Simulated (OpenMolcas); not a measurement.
# A workflow on C6H14O (tert-butyl ethyl ether)

We compute a single-point energy (HF/ANO-S-MB), then the vertical excitations (CASSCF(8,8)/ANO-S-VDZ), then the vertical excitations (CASPT2(8,8)/ANO-S-VDZ) of C6H14O (tert-butyl ethyl ether). 

Program for the calculation: OpenMolcas 26.06.

## Step 1: The molecule

The species is C6H14O (21 atoms), meant as a singlet with charge 0. SMILES: `CCOC(C)(C)C`. The shape is that of a GFN2-xTB optimisation. This is one conformer, not always the lowest.

Some bond lengths: C1–C2 1.523 Å, C2–O3 1.410 Å, O3–C4 1.426 Å, C4–C5 1.534 Å, C4–C6 1.532 Å, C4–C7 1.536 Å, C1–H8 1.086 Å, C1–H9 1.087 Å, C1–H10 1.087 Å, C2–H11 1.098 Å, C2–H12 1.101 Å, C5–H13 1.088 Å, C5–H14 1.088 Å, C5–H15 1.087 Å, C6–H16 1.086 Å, C6–H17 1.086 Å. Some angles: C1–C2–O3 107.8°, C2–O3–C4 118.2°, O3–C4–C5 112.3°, O3–C4–C6 104.0°, O3–C4–C7 111.2°, C5–C4–C6 109.7°, C5–C4–C7 110.1°, C6–C4–C7 109.4°, C1–C2–H11 109.6°, C1–C2–H12 109.6°.

## Step 2: The energy at HF/ANO-S-MB (run 1)

Input file step1.input:

```
&GATEWAY
  Coord
  21
  angstrom
  C        1.198650      -2.083520      -1.623340
  C        0.669680      -0.693850      -1.295830
  O       -0.073570      -0.785870      -0.100610
  C       -0.408010       0.422310       0.579150
  C       -1.107860       1.431220      -0.339840
  C       -1.372770      -0.026330       1.681420
  C        0.834080       1.063540       1.216550
  H        0.370430      -2.782160      -1.701690
  H        1.862360      -2.423990      -0.833200
  H        1.741870      -2.062860      -2.564450
  H        1.510910       0.003480      -1.187300
  H        0.031750      -0.338290      -2.119320
  H       -1.946910       0.956790      -0.843640
  H       -0.423330       1.821860      -1.089310
  H       -1.480690       2.263810       0.250660
  H       -1.672480       0.818940       2.294440
  H       -0.888900      -0.770300       2.307660
  H       -2.255420      -0.476890       1.235930
  H        1.506830       1.462400       0.460990
  H        1.369220       0.320720       1.803020
  H        0.534160       1.878990       1.868710
  Basis = ANO-S-MB
  Group = NoSym

&SEWARD

&SCF
  PrOrbitals = 1 1
```

Started as:

```sh
$ export MOLCAS_MEM=1860
$ pymolcas step1.input > step1.log
```

The program printed:

```text
--- Start Module: gateway ---
[...]
--- Stop Module: gateway /rc=_RC_ALL_IS_WELL_ ---
--- Start Module: seward ---
[...]
      Basis functions           49
--- Stop Module: seward /rc=_RC_ALL_IS_WELL_ ---
[...]
--- Start Module: scf ---
[...]
       Convergence after   9 Iterations
[...]
::    Total SCF energy                               -309.5890955679
[...]
      Total spin, S                                     0.0000000000
[...]
      Total electronic charge=   58.000000
      Total            charge=   -0.000000
[...]
      Dipole Moment (debye):
      Origin of the operator (angstrom)=   -0.0308   -0.1031    0.0087
                   X=  3.2610E-01               Y=  1.0468E+00               Z= -4.1102E-01           Total=  1.1709E+00
      Quadrupole Moment (debye*angstrom):
[...]
--- Stop Module: scf /rc=_RC_ALL_IS_WELL_ ---
[...]
```

Wall time 5.4 s (1 thread of Arm Neoverse V1, shared host); peak memory 0.38 GiB.

## Step 3: The vertical excitations at CASSCF(8,8)/ANO-S-VDZ (RICD fitting, 3 states averaged) (run 2)

Input file step2.input:

```
&GATEWAY
  Coord
  21
  angstrom
  C        1.198650      -2.083520      -1.623340
  C        0.669680      -0.693850      -1.295830
  O       -0.073570      -0.785870      -0.100610
  C       -0.408010       0.422310       0.579150
  C       -1.107860       1.431220      -0.339840
  C       -1.372770      -0.026330       1.681420
  C        0.834080       1.063540       1.216550
  H        0.370430      -2.782160      -1.701690
  H        1.862360      -2.423990      -0.833200
  H        1.741870      -2.062860      -2.564450
  H        1.510910       0.003480      -1.187300
  H        0.031750      -0.338290      -2.119320
  H       -1.946910       0.956790      -0.843640
  H       -0.423330       1.821860      -1.089310
  H       -1.480690       2.263810       0.250660
  H       -1.672480       0.818940       2.294440
  H       -0.888900      -0.770300       2.307660
  H       -2.255420      -0.476890       1.235930
  H        1.506830       1.462400       0.460990
  H        1.369220       0.320720       1.803020
  H        0.534160       1.878990       1.868710
  Basis = ANO-S-MB
  Group = NoSym

&SEWARD

&RASSCF
  FileOrb = $CurrDir/step1.ScfOrb
  Spin = 1
  Nactel = 8 0 0
  Inactive = 25
  Ras2 = 8
  CIRoot = 3 3 1
  OrbListing = Nothing
>>> COPY $Project.RunFile RUNFIL1
>>> COPY $Project.RasOrb INPORB

&GATEWAY
  Coord
  21
  angstrom
  C        1.198650      -2.083520      -1.623340
  C        0.669680      -0.693850      -1.295830
  O       -0.073570      -0.785870      -0.100610
  C       -0.408010       0.422310       0.579150
  C       -1.107860       1.431220      -0.339840
  C       -1.372770      -0.026330       1.681420
  C        0.834080       1.063540       1.216550
  H        0.370430      -2.782160      -1.701690
  H        1.862360      -2.423990      -0.833200
  H        1.741870      -2.062860      -2.564450
  H        1.510910       0.003480      -1.187300
  H        0.031750      -0.338290      -2.119320
  H       -1.946910       0.956790      -0.843640
  H       -0.423330       1.821860      -1.089310
  H       -1.480690       2.263810       0.250660
  H       -1.672480       0.818940       2.294440
  H       -0.888900      -0.770300       2.307660
  H       -2.255420      -0.476890       1.235930
  H        1.506830       1.462400       0.460990
  H        1.369220       0.320720       1.803020
  H        0.534160       1.878990       1.868710
  Basis = ANO-S-VDZ
  Group = NoSym
  RICD

&SEWARD
>>> COPY $Project.RunFile RUNFIL2

&EXPBAS

&RASSCF
  FileOrb = $Project.ExpOrb
  Spin = 1
  Nactel = 8 0 0
  Inactive = 25
  Ras2 = 8
  CIRoot = 3 3 1
  OrbListing = Nothing
  OrbAppear = Compact
```

Started as:

```sh
$ export MOLCAS_MEM=1860
$ pymolcas step2.input > step2.log
```

The program printed:

```text
--- Start Module: gateway ---
[...]
--- Stop Module: gateway /rc=_RC_ALL_IS_WELL_ ---
[...]
      Basis functions           49
[...]
      Number of active orbitals                  8
[...]
      Spin quantum number                      0.0
[...]
      Active orbitals                            8
[...]
      Number of CSFs                          1764
[...]
      Number of root(s) required                 3
[...]
      Convergence after 31 iterations
[...]
      printout of CI-coefficients larger than  0.05 for root  1
      energy=    -309.632874
      conf/sym  11111111     Coeff  Weight
             1  22220000  -0.97884 0.95813
             6  22u2d000   0.07836 0.00614
            16  u22200d0  -0.07254 0.00526
            81  u2d2u0d0  -0.05590 0.00313
            97  20220002   0.07694 0.00592
           113  02220020   0.07315 0.00535
[...]
      Natural orbitals and occupation numbers for root  1
      sym 1:   1.974971   1.988198   1.981826   1.995620   0.013468   0.002118   0.024195   0.019604
      Natural orbitals and occupation numbers for root  2
      sym 1:   1.967425   1.978092   1.990849   1.001906   0.995655   0.002120   0.042490   0.021463
      Natural orbitals and occupation numbers for root  3
      sym 1:   1.960358   1.979188   1.110959   1.987442   0.880939   0.005242   0.047643   0.028229
      ************************************************************************************************************************
      *                                                    Final results                                                     *
[...]
::    RASSCF root number  1 Total energy:   -309.63287355
::    RASSCF root number  2 Total energy:   -309.25573989
::    RASSCF root number  3 Total energy:   -309.17503812
[...]
      Basis functions           91
[...]
--- Start Module: expbas ---
[...]
--- Stop Module: expbas /rc=_RC_ALL_IS_WELL_ ---
--- Start Module: rasscf ---
[...]
 ###    WARNING: Large orbital rotation.                                     ###
 ###############################################################################
      Molecular orbital  31 of symmetry 1 MO space 2  weight is    0.443593
[...]
      Convergence after 40 iterations
[...]
      Natural orbitals and occupation numbers for root  1
      sym 1:   1.973653   1.997968   1.974548   1.979600   0.027315   0.000973   0.026031   0.019913
      Natural orbitals and occupation numbers for root  2
      sym 1:   1.974230   1.998455   1.976390   0.991201   0.024803   1.003861   0.025331   0.005729
      Natural orbitals and occupation numbers for root  3
      sym 1:   1.974098   1.988626   1.094384   1.982476   0.017072   0.901583   0.024852   0.016908
      ************************************************************************************************************************
      *                                                    Final results                                                     *
[...]
::    RASSCF root number  1 Total energy:   -310.18939957
::    RASSCF root number  2 Total energy:   -309.89843364
::    RASSCF root number  3 Total energy:   -309.84541766
[...]
      Total electronic charge=   58.000000
      Total            charge=   -0.000000
[...]
      Dipole Moment (debye):
      Origin of the operator (angstrom)=   -0.0308   -0.1031    0.0087
                   X= -1.4114E+00               Y= -1.1059E-01               Z=  1.7354E+00           Total=  2.2397E+00
      Quadrupole Moment (debye*angstrom):
[...]
--- Stop Module: rasscf /rc=_RC_ALL_IS_WELL_ ---
[...]
```

It took 25 s on 1 thread of Arm Neoverse V1, shared host; peak memory 0.38 GiB.

The roots found:

```tsv
excited state	energy (eV)
1	7.918
2	9.360
```

## Step 4: The vertical excitations at CASPT2(8,8)/ANO-S-VDZ (RICD fitting, ipea shift 0.25 Eh, pt2 variant MS, 3 states averaged) (run 3)

Input file step3.input:

```
>>> EXPORT MOLCAS_PRINT=2

&GATEWAY
 Coord
 21
 angstrom
 C        1.198650      -2.083520      -1.623340
 C        0.669680      -0.693850      -1.295830
 O       -0.073570      -0.785870      -0.100610
 C       -0.408010       0.422310       0.579150
 C       -1.107860       1.431220      -0.339840
 C       -1.372770      -0.026330       1.681420
 C        0.834080       1.063540       1.216550
 H        0.370430      -2.782160      -1.701690
 H        1.862360      -2.423990      -0.833200
 H        1.741870      -2.062860      -2.564450
 H        1.510910       0.003480      -1.187300
 H        0.031750      -0.338290      -2.119320
 H       -1.946910       0.956790      -0.843640
 H       -0.423330       1.821860      -1.089310
 H       -1.480690       2.263810       0.250660
 H       -1.672480       0.818940       2.294440
 H       -0.888900      -0.770300       2.307660
 H       -2.255420      -0.476890       1.235930
 H        1.506830       1.462400       0.460990
 H        1.369220       0.320720       1.803020
 H        0.534160       1.878990       1.868710
 Basis=ANO-S-VDZ
 Group=NoSym
 RICD

&SEWARD

&RASSCF
 FileOrb=$CurrDir/step2.RasOrb
 Spin=1
 Nactel=8 0 0
 Inactive=25
 Ras2=8
 CIRoot=3 3 1
 OrbListing=Nothing
 OrbAppear=Compact

&CASPT2
 Multistate=all
 Imaginary=0.2

&RASSI
 NrOfJobIphs=1 all
 IphNames
 JOBMIX
 EJob
```

Started as:

```sh
$ export MOLCAS_MEM=1860
$ pymolcas step3.input > step3.log
```

The program printed:

```text
--- Start Module: gateway ---
[...]
--- Stop Module: gateway /rc=_RC_ALL_IS_WELL_ ---
[...]
      Basis functions           91
[...]
      Number of active orbitals                  8
[...]
      Spin quantum number                      0.0
[...]
      Active orbitals                            8
[...]
      Number of CSFs                          1764
[...]
      Number of root(s) required                 3
[...]
      Convergence after  6 iterations
[...]
      printout of CI-coefficients larger than  0.05 for root  1
      energy=    -310.189400
      conf/sym  11111111     Coeff  Weight
             1  22220000   0.96874 0.93846
             5  222u000d   0.09479 0.00898
             6  22u2d000  -0.08034 0.00645
             7  22u20d00   0.07167 0.00514
            16  u22200d0   0.08654 0.00749
            27  22200002  -0.05592 0.00313
[...]
      Natural orbitals and occupation numbers for root  1
      sym 1:   1.973652   1.997967   1.974547   1.979599   0.027316   0.000973   0.026032   0.019913
      Natural orbitals and occupation numbers for root  2
      sym 1:   1.974230   1.998454   1.976390   0.991205   0.024803   1.003857   0.025332   0.005729
      Natural orbitals and occupation numbers for root  3
      sym 1:   1.974097   1.988627   1.094390   1.982475   0.017072   0.901578   0.024853   0.016908
      ************************************************************************************************************************
      *                                                    Final results                                                     *
[...]
::    RASSCF root number  1 Total energy:   -310.18939985
::    RASSCF root number  2 Total energy:   -309.89843390
[...]
      Total electronic charge=   58.000000
      Total            charge=   -0.000000
[...]
      Dipole Moment (debye):
      Origin of the operator (angstrom)=   -0.0308   -0.1031    0.0087
                   X= -1.4117E+00               Y= -1.1014E-01               Z=  1.7363E+00           Total=  2.2405E+00
      Quadrupole Moment (debye*angstrom):
[...]
--- Start Module: caspt2 ---
[...]
::    MS-CASPT2 Root  3     Total energy:   -310.39259521
[...]
--- Stop Module: caspt2 /rc=_RC_ALL_IS_WELL_ ---
[...]
--- Start Module: rassi ---
[...]
 ###    WARNING: EJOB used when HEFF is available, possible                  ###
 ###    extra interaction between states is ignored!                         ###
 ###############################################################################
[...]
::    RASSI State    1     Total energy:    -310.73024486175484
::    RASSI State    2     Total energy:    -310.44515440989233
::    RASSI State    3     Total energy:    -310.39259521449333
[...]
  SPIN-FREE ENERGIES:
  (Shifted by EMIN (a.u.) =       -310.7302448618)
 SF State       Relative EMIN(au)   Rel lowest level(eV)    D:o, cm**(-1)
     1             0.0000000000        0.0000000000              0.0000
     2             0.2850904519        7.7577064007          62570.1218
     3             0.3376496473        9.1879149675          74105.5319
[...]
--- Stop Module: rassi /rc=_RC_ALL_IS_WELL_ ---
[...]
```

Wall time 20 s (1 thread of Arm Neoverse V1, shared host); peak memory 0.083 GiB.

The roots found:

```tsv
excited state	energy (eV)	strength
1	7.758	0.0029
2	9.188	0.0152
```

## Step 5: Summary of results

| quantity | value |
| --- | --- |
| run 1, HF/ANO-S-MB: total energy | -309.58910 Eh |
| run 1, HF/ANO-S-MB: dipole moment | 1.17 D |
| run 1, HF/ANO-S-MB: HOMO energy | -12.79 eV |
| run 1, HF/ANO-S-MB: LUMO energy | 8.82 eV |
| run 1, HF/ANO-S-MB: HOMO–LUMO gap | 21.62 eV |
| run 2, CASSCF(8,8)/ANO-S-VDZ: energy of the lowest of 3 roots | -310.18940 Eh |
| run 2, CASSCF(8,8)/ANO-S-VDZ: dipole moment (CASSCF density) | 2.57 D |
| run 2, CASSCF(8,8)/ANO-S-VDZ: lowest excitation energy within this active space | 7.92 eV |
| run 3, CASPT2(8,8)/ANO-S-VDZ: energy of the lowest of 3 roots | -310.73024 Eh |
| run 3, CASPT2(8,8)/ANO-S-VDZ: dipole moment (CASSCF density) | 2.57 D |
| run 3, CASPT2(8,8)/ANO-S-VDZ: lowest excitation energy within this active space | 7.76 eV |

In words: Mulliken charges (run 1, HF/ANO-S-MB) run from -0.67 on C1 to +0.24 on C4. The orbitals (run 2, CASSCF(8,8)/ANO-S-VDZ) are averaged over several states, so each root lies above its own optimum (it can stand above Hartree-Fock), and forces and dipoles share that bias. The basis has no diffuse functions, so Rydberg states are missing or pushed up, and the true lowest state may lie lower. The brightest of the 2 transitions from the ground state lies at 9.19 eV (135 nm, f = 0.015); the lowest, at 7.76 eV, has f = 0.003.
